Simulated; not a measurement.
# CH5Ge (SMILES [CH3][GeH2]) at UB3LYP/def2-TZVP

Aim: the vertical doublet–quartet gap of CH5Ge at UB3LYP/def2-TZVP, from 2 runs. 

Program for the calculation: unnamed code.

36 further runs of the same task are left out: 36 set aside as unsound or not needed.

### Step 1. The system as given

CH5Ge has 7 atoms, charge 0, and is taken as a doublet. SMILES: `[CH3][GeH2]`. The shape is that of a PBE0-D4/def2-TZVP optimisation.

Bond lengths: C1–Ge2 1.960 Å, C1–H3 1.090 Å, C1–H4 1.090 Å, C1–H5 1.093 Å, Ge2–H6 1.546 Å, Ge2–H7 1.546 Å. Angles: C1–Ge2–H6 111.3°, C1–Ge2–H7 111.3°, Ge2–C1–H3 110.3°, Ge2–C1–H4 110.3°, Ge2–C1–H5 109.7°, H6–Ge2–H7 109.5°, H3–C1–H4 109.0°, H3–C1–H5 108.8°, H4–C1–H5 108.8°.

### Step 2. The energy at UB3LYP/def2-TZVP

File job.yaml:

```yaml
crystal:
  periodic: [false, false, false]
  atoms:
    - {symbol: C, position_ang: [-0.247600, -0.809300, -0.206400]}
    - {symbol: Ge, position_ang: [0.396000, 0.824800, 0.663000]}
    - {symbol: H, position_ang: [-1.153200, -1.166400, 0.283800]}
    - {symbol: H, position_ang: [0.513100, -1.588100, -0.157000]}
    - {symbol: H, position_ang: [-0.473200, -0.603400, -1.255600]}
    - {symbol: H, position_ang: [-0.673100, 1.940800, 0.621200]}
    - {symbol: H, position_ang: [1.699200, 1.333700, 0.005300]}
basis:
  gaussian: {orbitals: def2-TZVP}
accuracy: high
output: {orbitals: {seedname: orbitals}}
magnetization: {spin_polarized: true, initial_magnetization: 1}
hamiltonian: {xc: {name: B3LYP}}
```

The run is started by

```console
$ dft run job.yaml --threads 1 --pin off --max-ram 3480MiB --events-out events.jsonl --progress --plain --runs-dir runs
```

What it wrote:

```text
Warning: RAYON_NUM_THREADS=1 ignored (pool sized by the plan → 1); use --threads N
Functional definition: B3LYP
  name "B3LYP"
  parameter a0 = 0.2
  parameter ax = 0.72
  parameter ac = 0.81
  exchange = (1 - a0 - ax)*slater_x + ax*b88_x + a0*exact_x
  correlation = (1 - ac)*vwn_rpa_c + ac*lyp_c
1947 factors; integrals over basis functions are off by at most 4.7e-9 eV
mean field evaluation 1: about -57630.7726 eV, gradient 4.0e1 eV
mean field evaluation 2: about -57624.2709 eV, gradient 5.0e1 eV
mean field evaluation 4: about -57637.4167 eV, gradient 8.4e-1 eV
mean field evaluation 8: about -57637.4613 eV, gradient 8.6e-2 eV
mean field evaluation 16: about -57637.4614 eV, gradient 2.3e-5 eV
mean field -57637.46136874 eV, -2118.1376372267 hartree, gradient 1.7e-8 eV, S^2 0.751206; 0 other end points of the search recorded, 0 dependent functions left out
reference -57637.46140712 eV, -2118.1376386373 hartree; 22, 21 occupied and 87, 88 virtual orbitals, 1947 factors
Total energy: -57637.46140712 eV, -2118.1376386373 hartree
```

Wall time 13 s (1 thread of Arm Neoverse V2, shared host); peak memory 0.44 GiB.

### Step 3. The quartet

File in.yaml:

```yaml
crystal:
  periodic: [false, false, false]
  atoms:
    - {symbol: C, position_ang: [-0.247600, -0.809300, -0.206400]}
    - {symbol: Ge, position_ang: [0.396000, 0.824800, 0.663000]}
    - {symbol: H, position_ang: [-1.153200, -1.166400, 0.283800]}
    - {symbol: H, position_ang: [0.513100, -1.588100, -0.157000]}
    - {symbol: H, position_ang: [-0.473200, -0.603400, -1.255600]}
    - {symbol: H, position_ang: [-0.673100, 1.940800, 0.621200]}
    - {symbol: H, position_ang: [1.699200, 1.333700, 0.005300]}
basis:
  gaussian: {orbitals: def2-TZVP}
accuracy: high
hamiltonian: {xc: {name: B3LYP}}
magnetization: {spin_polarized: true, initial_magnetization: 3}
output: {orbitals: {seedname: orbitals}}
```

The run is started by

```console
$ dft run in.yaml --threads 1 --pin off --max-ram 3480MiB --events-out events.jsonl --progress --plain --runs-dir runs
```

What it wrote, shortened:

```text
Warning: RAYON_NUM_THREADS=1 ignored (pool sized by the plan → 1); use --threads N
[... 7 set-up lines as earlier in the session ...]
1947 factors; integrals over basis functions are off by at most 4.7e-9 eV
mean field evaluation 1: about -57619.6364 eV, gradient 4.5e1 eV
mean field evaluation 2: about -57584.8599 eV, gradient 7.6e1 eV
mean field evaluation 4: about -57625.4985 eV, gradient 2.1e1 eV
mean field evaluation 8: about -57629.6600 eV, gradient 1.0e0 eV
mean field evaluation 16: about -57629.7434 eV, gradient 4.8e-2 eV
mean field evaluation 32: about -57629.7435 eV, gradient 2.9e-5 eV
mean field evaluation 64: about -57629.6178 eV, gradient 1.9e0 eV
mean field -57629.74353960 eV, -2117.8540122370 hartree, gradient 6.3e-8 eV, S^2 3.753609; 7 other end points of the search recorded, 0 dependent functions left out
reference -57629.74357779 eV, -2117.8540136405 hartree; 23, 20 occupied and 86, 89 virtual orbitals, 1947 factors
Total energy: -57629.74357779 eV, -2117.8540136405 hartree
```

It took 30 s on 1 thread of Arm Neoverse V2, shared host; peak memory 0.44 GiB.

### Step 4. Outcome

Level: UB3LYP/def2-TZVP.

| quantity | value |
| --- | --- |
| doublet: total energy | -2118.13764 Eh |
| doublet: HOMO energy (highest over α and β) | -5.58 eV |
| doublet: LUMO energy (lowest over α and β) | -2.79 eV |
| doublet: ⟨S²⟩ | 0.751 |
| quartet: total energy | -2117.85401 Eh |
| quartet: HOMO energy (highest over α and β) | -1.52 eV |
| quartet: ⟨S²⟩ | 3.754 |
| vertical energy of the quartet above the doublet | 7.718 eV |

What this shows: At this shape the quartet lies 7.72 eV (178 kcal/mol) above the doublet.
